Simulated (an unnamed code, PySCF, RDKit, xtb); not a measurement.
**Isomers of C4H7FO3S, a sample narrowed down**

Which of a sample of isomers of C4H7FO3S is the most stable in the gas at 298.15 K, and what are its properties? The sample is small against all isomers, and the most stable one of this formula need not be in it.

The funnel: GFN2-xTB relaxations, single points with a density functional, relaxations at PBE-D3(BJ)/def2-SVP, harmonic vibrations (at GFN2-xTB), and a last energy at a higher level. All values are calculated.

### 1 Candidates

Isomers were taken from a list of plausible structures; this is a sample, not all of them. That gives 14 candidates.

| label | SMILES | spin |
| --- | --- | --- |
| c012 | C=C[C@H](F)OS(C)(=O)=O | singlet |
| c143 | C[C@]1(CF)COS1(=O)=O | singlet |
| c172 | C=C(CF)CS(=O)(=O)O | singlet |
| c222 | C=C(F)COS(C)(=O)=O | singlet |
| c266 | C[C@@H]1O[S@@](=O)O[C@@]1(C)F | singlet |
| c349 | C=CCOS(=O)(=O)CF | singlet |
| c588 | O=S1(=O)CCO[C@H](F)C1 | singlet |
| c630 | O=[S@@]1OC[C@H](CCF)O1 | singlet |
| c637 | C[C@@H]1O[S@](=O)O[C@@]1(C)F | singlet |
| c698 | C=C(OC)S(=O)(=O)CF | singlet |
| c719 | FCSC1OCOCO1 | singlet |
| c735 | C[C@@H]1O[S@@](=O)O[C@]1(C)F | singlet |
| c859 | O=S1(=O)OCC[C@@H]1CF | singlet |
| c953 | CC[C@@]1(F)CO[S@](=O)O1 | singlet |

Candidates are built by distance geometry, with a force field where one applies, in up to four conformers (letters a to d).

### 2 Search with GFN2-xTB

All 43 starts are relaxed the same way. One of them, c349b (taken from a list of plausible isomers, embedded by distance geometry and MMFF94), in full:

Input file start.xyz:

```xyz
16
c349b
C     -0.646850    -1.164931    -3.673099
C     -0.241550    -1.111969    -2.412244
C     -1.108721    -1.003024    -1.196742
C     -0.762812     1.980820     1.355957
F      0.517011     1.764770     1.569624
O     -0.786245     0.179658    -0.440077
O     -2.995611     0.965002     0.349389
O     -1.553057    -0.500052     1.792351
S     -1.732744     0.569506     0.853832
H     -1.704440    -1.179345    -3.887050
H      0.068284    -1.267008    -4.474617
H      0.830474    -1.122510    -2.155230
H     -2.218054    -0.992523    -1.490976
H     -0.962703    -1.874185    -0.499582
H     -1.218550     2.314172     2.283244
H     -0.917159     2.765099     0.617319
```

Started as:

```sh
$ xtb start.xyz --gfn 2 --opt
```

What it wrote (excerpt; [...] marks lines left out):

```text
* xtb version 6.7.1
[...]
          :  # basis functions                  49          :
[...]
          :  # electrons                        54          :
[...]
          :  Hamiltonian                  GFN2-xTB          :
[...]
          :  net charge                          0          :
          :  unpaired electrons                  0          :
[...]
   *** convergence criteria satisfied after 12 iterations ***
[...]
   *** GEOMETRY OPTIMIZATION CONVERGED AFTER 53 ITERATIONS ***
[...]
   *** convergence criteria satisfied after 3 iterations ***
[...]
         ::                     SUMMARY                     ::
         :::::::::::::::::::::::::::::::::::::::::::::::::::::
         :: total energy             -32.267116117485 Eh    ::
         :: gradient norm              0.000662419634 Eh/a0 ::
         :: HOMO-LUMO gap              5.374324242879 eV    ::
         ::.................................................::
         :: SCC energy               -32.536176351241 Eh    ::
         :: -> isotropic ES            0.072105945752 Eh    ::
         :: -> anisotropic ES         -0.007226915909 Eh    ::
         :: -> anisotropic XC         -0.000462200904 Eh    ::
         :: -> dispersion             -0.012426809714 Eh    ::
         :: repulsion energy           0.269060233756 Eh    ::
         :: add. restraining           0.000000000000 Eh    ::
         :: total charge               0.000000000000 e     ::
         :::::::::::::::::::::::::::::::::::::::::::::::::::::
[...]
        27        2.0000           -0.4302842             -11.7086 (HOMO)
        28                         -0.2327814              -6.3343 (LUMO)
[...]
          | TOTAL ENERGY              -32.267116117485 Eh   |
          | GRADIENT NORM               0.000662419634 Eh/α |
          | HOMO-LUMO GAP               5.374324242879 eV   |
           -------------------------------------------------
[...]
```

### 3 The minima found

43 of the 43 relaxations converged; 2 ended on a minimum already found. 41 distinct structures remain, the lowest 22 here:

| label | start | SMILES after | spin | energy (kcal/mol) |
| --- | --- | --- | --- | --- |
| c637b | drawn | C[C@@H]1O[S@](=O)O[C@@]1(C)F | singlet | 0.0 |
| c637a | drawn | C[C@@H]1O[S@](=O)O[C@@]1(C)F | singlet | 0.0 |
| c735b | drawn | C[C@@H]1O[S@@](=O)O[C@]1(C)F | singlet | 0.5 |
| c266b | drawn | C[C@@H]1O[S@@](=O)O[C@@]1(C)F | singlet | 2.0 |
| c266a | drawn | C[C@@H]1O[S@@](=O)O[C@@]1(C)F | singlet | 3.5 |
| c953b | drawn | CC[C@@]1(F)CO[S@](=O)O1 | singlet | 6.2 |
| c953d | drawn | CC[C@@]1(F)CO[S@](=O)O1 | singlet | 6.4 |
| c953a | drawn | CC[C@@]1(F)CO[S@](=O)O1 | singlet | 6.7 |
| c953c | drawn | CC[C@@]1(F)CO[S@](=O)O1 | singlet | 6.8 |
| c630c | drawn | O=[S@@]1OC[C@H](CCF)O1 | singlet | 12.3 |
| c630a | drawn | O=[S@@]1OC[C@H](CCF)O1 | singlet | 12.9 |
| c630d | drawn | O=[S@@]1OC[C@H](CCF)O1 | singlet | 13.5 |
| c630b | drawn | O=[S@@]1OC[C@H](CCF)O1 | singlet | 13.5 |
| c859a | drawn | O=S1(=O)OCC[C@@H]1CF | singlet | 25.4 |
| c859d | drawn | O=S1(=O)OCC[C@@H]1CF | singlet | 26.1 |
| c859b | drawn | O=S1(=O)OCC[C@@H]1CF | singlet | 26.2 |
| c859c | drawn | O=S1(=O)OCC[C@@H]1CF | singlet | 26.2 |
| c719b | drawn | FCSC1OCOCO1 | singlet | 34.1 |
| c719c | drawn | FCSC1OCOCO1 | singlet | 35.0 |
| c143b | drawn | C[C@]1(CF)COS1(=O)=O | singlet | 35.0 |
| c143c | drawn | C[C@]1(CF)COS1(=O)=O | singlet | 35.2 |
| c143d | drawn | C[C@]1(CF)COS1(=O)=O | singlet | 36.1 |

### 4 Screening with a density functional

A choice of the minima (the low ones first, few conformers of a pattern, up to a cap) and the lowest that fell apart get a single point at r2SCAN-D4/def2-SVP on the tight-binding geometry, and one at HF/STO-3G for comparison. The lowest singlets are also tried as triplets at the same geometry (label ending in t). Within 30 kcal/mol but not screened, among others: c953a, c953c, c630d, c630b, c859b, c859c. The first, c637b:

Input file input.yaml:

```yaml
basis:
  gaussian:
    orbitals: def2-SVP
crystal:
  periodic: [false, false, false]
  atoms:
    - {symbol: C, position_ang: [0.175457, -0.764370, -0.978999]}
    - {symbol: C, position_ang: [-0.842366, 0.064140, -0.205073]}
    - {symbol: C, position_ang: [-0.210205, 0.885423, 0.944676]}
    - {symbol: C, position_ang: [0.858991, 0.200158, 1.773702]}
    - {symbol: F, position_ang: [-1.267172, 1.211718, 1.808205]}
    - {symbol: O, position_ang: [-1.420345, 1.034282, -1.041317]}
    - {symbol: O, position_ang: [0.016749, 2.919317, -1.964518]}
    - {symbol: O, position_ang: [0.237022, 2.047488, 0.385140]}
    - {symbol: S, position_ang: [-0.805206, 2.577957, -0.851000]}
    - {symbol: H, position_ang: [0.552380, -1.580439, -0.370168]}
    - {symbol: H, position_ang: [-0.308975, -1.173584, -1.861748]}
    - {symbol: H, position_ang: [0.999713, -0.131720, -1.301284]}
    - {symbol: H, position_ang: [-1.645022, -0.566166, 0.194620]}
    - {symbol: H, position_ang: [1.115268, 0.851621, 2.605251]}
    - {symbol: H, position_ang: [0.475791, -0.741027, 2.156893]}
    - {symbol: H, position_ang: [1.743243, 0.032214, 1.168936]}
hamiltonian:
  xc: {name: r2SCAN}
  dispersion: d4
scf:
  lower_state_search: off
```

Started as:

```sh
$ dft run input.yaml --threads 4 --pin off --max-ram 7830MiB --events-out events.jsonl --progress --plain --runs-dir runs
```

What it wrote (excerpt; [...] marks lines left out):

```text
Warning: RAYON_NUM_THREADS=4 ignored (pool sized by the plan → 4); use --threads N
Functional definition: r2SCAN
  name "r2SCAN"
[...]
1820 factors; their error is unknown
[...]
mean field -23933.58369248 eV, -879.5429779329 hartree, gradient 3.8e-6 eV, S^2 0.000000; 0 other end points of the search recorded, 0 dependent functions left out
reference -23933.58370178 eV, -879.5429782747 hartree; 40, 40 occupied and 125, 125 virtual orbitals, 1820 factors
Total energy: -23933.70467089 eV, -879.5474238077 hartree
Checks for a lower state left out: stability, starts, cluster_reference, orbital_swaps, neighbouring_geometries, increment
```

Wall time 2.6 s (4 threads of Arm Neoverse V1, shared host); peak memory 0.24 GiB.

Relative energies in kcal/mol, each column from its lowest structure that stays in one piece:

| label | SMILES | spin | GFN2-xTB | HF/STO-3G | r2SCAN-D4/def2-SVP |
| --- | --- | --- | --- | --- | --- |
| c637a | C[C@@H]1O[S@](=O)O[C@@]1(C)F | singlet | 0.0 | 2.9 | 0.0 |
| c637b | C[C@@H]1O[S@](=O)O[C@@]1(C)F | singlet | 0.0 | 3.5 | 0.6 |
| c266a | C[C@@H]1O[S@@](=O)O[C@@]1(C)F | singlet | 3.5 | 0.0 | 1.8 |
| c735b | C[C@@H]1O[S@@](=O)O[C@]1(C)F | singlet | 0.5 | 4.1 | 2.7 |
| c266b | C[C@@H]1O[S@@](=O)O[C@@]1(C)F | singlet | 2.0 | 6.2 | 2.8 |
| c953b | CC[C@@]1(F)CO[S@](=O)O1 | singlet | 6.2 | 6.9 | 6.4 |
| c953d | CC[C@@]1(F)CO[S@](=O)O1 | singlet | 6.4 | 8.0 | 7.0 |
| c630a | O=[S@@]1OC[C@H](CCF)O1 | singlet | 12.9 | 9.1 | 16.4 |
| c630c | O=[S@@]1OC[C@H](CCF)O1 | singlet | 12.3 | 13.6 | 17.3 |
| c859a | O=S1(=O)OCC[C@@H]1CF | singlet | 25.4 | 143.0 | 24.7 |
| c859d | O=S1(=O)OCC[C@@H]1CF | singlet | 26.1 | 143.8 | 24.8 |
| c637at | C[C@@H]1O[S@](=O)O[C@@]1(C)F | triplet | – | – | 108.6 |

### 5 Third filter: density-functional geometries

5 candidates are relaxed at PBE-D3(BJ)/def2-SVP (chosen among the lowest in one piece, one conformer a pattern). The first, c637a:

Input file input.yaml:

```yaml
crystal:
  periodic: [false, false, false]
  atoms:
    - {symbol: C, position_ang: [0.465391, -1.029095, -0.156940]}
    - {symbol: C, position_ang: [-0.308169, 0.256519, 0.105198]}
    - {symbol: C, position_ang: [-1.797325, 0.011032, 0.442654]}
    - {symbol: C, position_ang: [-2.524657, -1.036385, -0.379021]}
    - {symbol: F, position_ang: [-2.448195, 1.235875, 0.232055]}
    - {symbol: O, position_ang: [0.192796, 0.908531, 1.245913]}
    - {symbol: O, position_ang: [0.046550, -0.401486, 3.422590]}
    - {symbol: O, position_ang: [-1.847665, -0.258192, 1.780476]}
    - {symbol: S, position_ang: [-0.646200, 0.577563, 2.650429]}
    - {symbol: H, position_ang: [1.524812, -0.791560, -0.213691]}
    - {symbol: H, position_ang: [0.313753, -1.727147, 0.663835]}
    - {symbol: H, position_ang: [0.153418, -1.484691, -1.091848]}
    - {symbol: H, position_ang: [-0.230983, 0.948388, -0.740935]}
    - {symbol: H, position_ang: [-2.125000, -2.020385, -0.158329]}
    - {symbol: H, position_ang: [-2.416890, -0.810211, -1.435721]}
    - {symbol: H, position_ang: [-3.577216, -1.011156, -0.109206]}
basis:
  gaussian: {orbitals: def2-SVP}
hamiltonian: {xc: {name: PBE}, dispersion: d3bj}
scf: {lower_state_search: "off"}
relax: {f_tol: 0.006}
```

Started as:

```sh
$ dft run input.yaml --threads 4 --pin off --max-ram 7830MiB --events-out events.jsonl --progress --plain --runs-dir runs
```

What it wrote (excerpt; [...] marks lines left out):

```text
Warning: RAYON_NUM_THREADS=4 ignored (pool sized by the plan → 4); use --threads N
[...]
Functional definition: PBE
  name "PBE"
[...]
1820 factors; their error is unknown
[...]
mean field -23922.02064176 eV, -879.1180436567 hartree, gradient 6.8e-6 eV, S^2 0.000000; 0 other end points of the search recorded, 0 dependent functions left out
[...]
reference -23922.02067413 eV, -879.1180448464 hartree; 40, 40 occupied and 125, 125 virtual orbitals, 1820 factors
[...]
Atom 12 at    -0.229497     0.952125    -0.770468 Å, force    -0.000318     0.000343     0.000334 eV/Å
Atom 13 at    -2.115588    -2.022375    -0.115306 Å, force    -0.000004     0.000414     0.000124 eV/Å
Atom 14 at    -2.474088    -0.852514    -1.446434 Å, force    -0.000181    -0.000349     0.000245 eV/Å
Atom 15 at    -3.609666    -1.021407    -0.061436 Å, force     0.000311    -0.000123    -0.000102 eV/Å
Dipole moment:    -0.025072    -0.144370    -0.515665 e Å
Checks for a lower state left out: stability, starts, cluster_reference, orbital_swaps, neighbouring_geometries, increment
```

It took 17 s on 4 threads of Arm Neoverse V1, shared host; peak memory 0.24 GiB.

Energy change by step (eV): 0.0000, -0.1710, -0.2384, -0.2461, -0.2507, -0.2517, -0.2521, -0.2521, -0.2521.

After the run. Bond lengths: C1–C2 1.522 Å, C2–C3 1.548 Å, C3–C4 1.516 Å, C3–F5 1.397 Å, C2–O6 1.444 Å, C3–O8 1.403 Å, O6–S9 1.702 Å, O7–S9 1.479 Å, O8–S9 1.749 Å, C1–H10 1.107 Å, C1–H11 1.107 Å, C1–H12 1.108 Å, C2–H13 1.109 Å, C4–H14 1.105 Å, C4–H15 1.107 Å, C4–H16 1.106 Å. Some angles: C1–C2–C3 115.5°, C1–C2–O6 111.5°, C3–C2–O6 103.6°, C2–C3–C4 117.3°, C2–C3–F5 107.0°, C2–C3–O8 106.3°, C4–C3–F5 108.0°, C4–C3–O8 109.3°, F5–C3–O8 108.6°, C2–O6–S9 111.4°.

### 6 After refinement

| label | spin | r2SCAN-D4/def2-SVP (kcal/mol) | PBE-D3(BJ)/def2-SVP, relaxed (kcal/mol) | time |
| --- | --- | --- | --- | --- |
| c735b | singlet | 2.7 | 0.0 | 26 s |
| c637a | singlet | 0.0 | 0.4 | 17 s |
| c266a | singlet | 1.8 | 2.8 | 21 s |
| c953b | singlet | 6.4 | 6.4 | 19 s |
| c630a | singlet | 16.4 | 16.1 | 29 s |

c735b: Bond lengths: C1–C2 1.513 Å, C2–C3 1.547 Å, C3–C4 1.516 Å, C3–F5 1.397 Å, C2–O6 1.444 Å, C3–O8 1.402 Å, O6–S9 1.697 Å, O7–S9 1.478 Å, O8–S9 1.751 Å, C1–H10 1.106 Å, C1–H11 1.106 Å, C1–H12 1.108 Å, C2–H13 1.114 Å, C4–H14 1.106 Å, C4–H15 1.106 Å, C4–H16 1.107 Å. Some angles: C1–C2–C3 115.3°, C1–C2–O6 108.7°, C3–C2–O6 104.1°, C2–C3–C4 115.6°, C2–C3–F5 108.4°, C2–C3–O8 106.4°, C4–C3–F5 108.3°, C4–C3–O8 109.6°, F5–C3–O8 108.3°, C2–O6–S9 110.2°.

c637a: Bond lengths: C1–C2 1.522 Å, C2–C3 1.548 Å, C3–C4 1.516 Å, C3–F5 1.397 Å, C2–O6 1.444 Å, C3–O8 1.403 Å, O6–S9 1.702 Å, O7–S9 1.479 Å, O8–S9 1.749 Å, C1–H10 1.107 Å, C1–H11 1.107 Å, C1–H12 1.108 Å, C2–H13 1.109 Å, C4–H14 1.105 Å, C4–H15 1.107 Å, C4–H16 1.106 Å. Some angles: C1–C2–C3 115.5°, C1–C2–O6 111.5°, C3–C2–O6 103.6°, C2–C3–C4 117.3°, C2–C3–F5 107.0°, C2–C3–O8 106.3°, C4–C3–F5 108.0°, C4–C3–O8 109.3°, F5–C3–O8 108.6°, C2–O6–S9 111.4°.

c266a: Bond lengths: C1–C2 1.513 Å, C2–C3 1.564 Å, C3–C4 1.516 Å, C3–F5 1.388 Å, C2–O6 1.438 Å, C3–O8 1.415 Å, O6–S9 1.705 Å, O7–S9 1.479 Å, O8–S9 1.733 Å, C1–H10 1.108 Å, C1–H11 1.107 Å, C1–H12 1.106 Å, C2–H13 1.113 Å, C4–H14 1.106 Å, C4–H15 1.106 Å, C4–H16 1.106 Å. Some angles: C1–C2–C3 116.9°, C1–C2–O6 109.1°, C3–C2–O6 105.5°, C2–C3–C4 117.6°, C2–C3–F5 106.6°, C2–C3–O8 106.6°, C4–C3–F5 108.5°, C4–C3–O8 108.2°, F5–C3–O8 109.2°, C2–O6–S9 107.7°.

c953b: Bond lengths: C1–C2 1.528 Å, C2–C3 1.524 Å, C3–C4 1.539 Å, C3–F5 1.395 Å, C4–O6 1.424 Å, C3–O8 1.405 Å, O6–S9 1.715 Å, O7–S9 1.474 Å, O8–S9 1.747 Å, C1–H10 1.107 Å, C1–H11 1.110 Å, C1–H12 1.107 Å, C2–H13 1.109 Å, C2–H14 1.109 Å, C4–H15 1.108 Å, C4–H16 1.113 Å. Some angles: C1–C2–C3 113.2°, C2–C3–C4 116.1°, C2–C3–F5 108.6°, C2–C3–O8 109.0°, C4–C3–F5 108.4°, C4–C3–O8 105.5°, F5–C3–O8 109.0°, C3–C4–O6 107.7°, C4–O6–S9 113.5°, C3–O8–S9 111.7°.

### 7 Harmonic analysis of the finalists

The lowest few in one piece go on as finalists (c630a drops out). In this search the thermal terms come from GFN2-xTB at its own nearest minimum. The first, c735b:

Input file start.xyz:

```xyz
16
c735b
C      0.390100    -0.038453    -0.953490
C     -0.184806    -0.334326     0.414821
C     -1.654477    -0.818794     0.424467
C     -2.704294     0.272652     0.344734
F     -1.840620    -1.685466    -0.655072
O      0.550054    -1.432001     0.997264
O     -0.120200    -1.247844     3.511570
O     -1.823978    -1.548553     1.609771
S     -0.309167    -2.083284     2.307190
H      1.456628     0.242206    -0.867651
H      0.295643    -0.929320    -1.601352
H     -0.155013     0.804996    -1.421698
H     -0.110246     0.551691     1.085807
H     -3.707106    -0.193096     0.364804
H     -2.610614     0.961381     1.204683
H     -2.594131     0.839469    -0.599674
```

Started as:

```sh
$ xtb start.xyz --gfn 2 --ohess tight
```

What it wrote (excerpt; [...] marks lines left out):

```text
[...]
         ::                     SUMMARY                     ::
         :::::::::::::::::::::::::::::::::::::::::::::::::::::
         :: total energy             -32.365175343016 Eh    ::
         :: gradient norm              0.000297149453 Eh/a0 ::
         :: HOMO-LUMO gap              5.358156680275 eV    ::
         ::.................................................::
         :: SCC energy               -32.580577371491 Eh    ::
         :: -> isotropic ES            0.081374806248 Eh    ::
         :: -> anisotropic ES         -0.000821803383 Eh    ::
         :: -> anisotropic XC          0.000019216921 Eh    ::
         :: -> dispersion             -0.012781044564 Eh    ::
         :: repulsion energy           0.215402028476 Eh    ::
         :: add. restraining           0.000000000000 Eh    ::
         :: total charge              -0.000000000000 e     ::
         :::::::::::::::::::::::::::::::::::::::::::::::::::::
[...]
          | TOTAL ENERGY              -32.365175343016 Eh   |
          | TOTAL ENTHALPY            -32.240988483194 Eh   |
          | TOTAL FREE ENERGY         -32.286445394421 Eh   |
          | GRADIENT NORM               0.000297252212 Eh/α |
[...]
```

### 8 Zero-point energy and free-energy terms

As xtb prints them, at 298.15 K, with its own treatment of low modes:

| label | SMILES | spin | lowest mode (cm⁻¹) | zero-point (kcal/mol) | G − E (kcal/mol) |
| --- | --- | --- | --- | --- | --- |
| c735b | C[C@@H]1O[S@@](=O)O[C@]1(C)F | singlet | 44 | 71.3 | 49.4 |
| c637a | C[C@@H]1O[S@](=O)O[C@@]1(C)F | singlet | 30 | 71.3 | 49.7 |
| c266a | C[C@@H]1O[S@@](=O)O[C@@]1(C)F | singlet | 43 | 71.5 | 49.9 |
| c953b | CC[C@@]1(F)CO[S@](=O)O1 | singlet | 45 | 71.7 | 49.9 |

### 9 Energies at the top level

Each finalist gets a single point at CCSD(T)/def2-SVP + MP2/def2-TZVPP - MP2/def2-SVP.

c735b, CCSD(T)/def2-SVP:

Input file input.yaml:

```yaml
crystal:
  periodic: [false, false, false]
  atoms:
    - {symbol: C, position_ang: [0.390100, -0.038453, -0.953490]}
    - {symbol: C, position_ang: [-0.184806, -0.334326, 0.414821]}
    - {symbol: C, position_ang: [-1.654477, -0.818794, 0.424467]}
    - {symbol: C, position_ang: [-2.704294, 0.272652, 0.344734]}
    - {symbol: F, position_ang: [-1.840620, -1.685466, -0.655072]}
    - {symbol: O, position_ang: [0.550054, -1.432001, 0.997264]}
    - {symbol: O, position_ang: [-0.120200, -1.247844, 3.511570]}
    - {symbol: O, position_ang: [-1.823978, -1.548553, 1.609771]}
    - {symbol: S, position_ang: [-0.309167, -2.083284, 2.307190]}
    - {symbol: H, position_ang: [1.456628, 0.242206, -0.867651]}
    - {symbol: H, position_ang: [0.295643, -0.929320, -1.601352]}
    - {symbol: H, position_ang: [-0.155013, 0.804996, -1.421698]}
    - {symbol: H, position_ang: [-0.110246, 0.551691, 1.085807]}
    - {symbol: H, position_ang: [-3.707106, -0.193096, 0.364804]}
    - {symbol: H, position_ang: [-2.610614, 0.961381, 1.204683]}
    - {symbol: H, position_ang: [-2.594131, 0.839469, -0.599674]}
basis:
  gaussian:
    orbitals: def2-SVP
correlation:
  method: ccsd_t
  frozen_orbitals: {C: 1, S: 5, O: 1, H: 0, F: 1}
```

Started as:

```sh
$ dft run input.yaml --threads 4 --pin off --max-ram 7830MiB --events-out events.jsonl --progress --plain --runs-dir runs
```

What it wrote (excerpt; [...] marks lines left out):

```text
Warning: RAYON_NUM_THREADS=4 ignored (pool sized by the plan → 4); use --threads N
Functional definition: HF
  name "HF"
[...]
1618 factors; integrals over basis functions are off by at most 1.4e-3 eV
[...]
mean field -23851.32672734 eV, -876.5200902197 hartree, gradient 1.7e-6 eV, S^2 0.000000; 0 other end points of the search recorded, 0 dependent functions left out
13 core orbitals not correlated: weight in the atoms' cores, before any rotation towards them, 1.000 or more for the frozen orbitals, at most 0.000 for the correlated occupied ones
reference -23851.32672734 eV, -876.5200902197 hartree; 27, 27 occupied and 125, 125 virtual orbitals, 1618 factors
second order -39.22002588 eV of doubles, -0.00000000 eV of singles
cycle   1  -39.19820991 eV  change    2.2e-2 eV  update   1.7e-1
[...]
cycle  10  -40.60451730 eV  change   -3.1e-5 eV  update   3.1e-5
perturbative correction -1.33754205 eV, -0.0491537639 hartree
Total energy: -23893.26878669 eV, -878.0614324717 hartree
```

It took 85 s on 4 threads of Arm Neoverse V1, shared host; peak memory 2 GiB.

### 10 c735b at MP2/def2-TZVPP

input.yaml: that of step 9 with these lines changed.

```diff
@@ -20,6 +20,3 @@
 basis:
-  gaussian:
-    orbitals: def2-SVP
-correlation:
-  method: ccsd_t
-  frozen_orbitals: {C: 1, S: 5, O: 1, H: 0, F: 1}
+  gaussian: {orbitals: def2-TZVPP}
+correlation: {method: mp2, frozen_orbitals: {C: 1, S: 5, O: 1, H: 0, F: 1}}
```

Started as:

```sh
$ dft run input.yaml --threads 4 --pin off --max-ram 7830MiB --events-out events.jsonl --progress --plain --runs-dir runs
```

What it wrote (excerpt; [...] marks lines left out):

```text
Warning: RAYON_NUM_THREADS=4 ignored (pool sized by the plan → 4); use --threads N
Functional definition: HF
  name "HF"
[...]
2393 factors; integrals over basis functions are off by at most 1.1e-3 eV
[...]
mean field -23871.78113154 eV, -877.2717757096 hartree, gradient 3.0e-6 eV, S^2 0.000000; 0 other end points of the search recorded, 0 dependent functions left out
13 core orbitals not correlated: weight in the atoms' cores, before any rotation towards them, 1.000 or more for the frozen orbitals, at most 0.000 for the correlated occupied ones
reference -23871.78113154 eV, -877.2717757096 hartree; 27, 27 occupied and 348, 348 virtual orbitals, 2393 factors
second order -49.64665232 eV of doubles, -0.00000000 eV of singles
Total energy: -23921.42778386 eV, -879.0962565307 hartree
```

Run time: 15 s. Hardware: 4 threads of Arm Neoverse V1, shared host; peak memory 1.7 GiB.

[end of part 1 of 2]
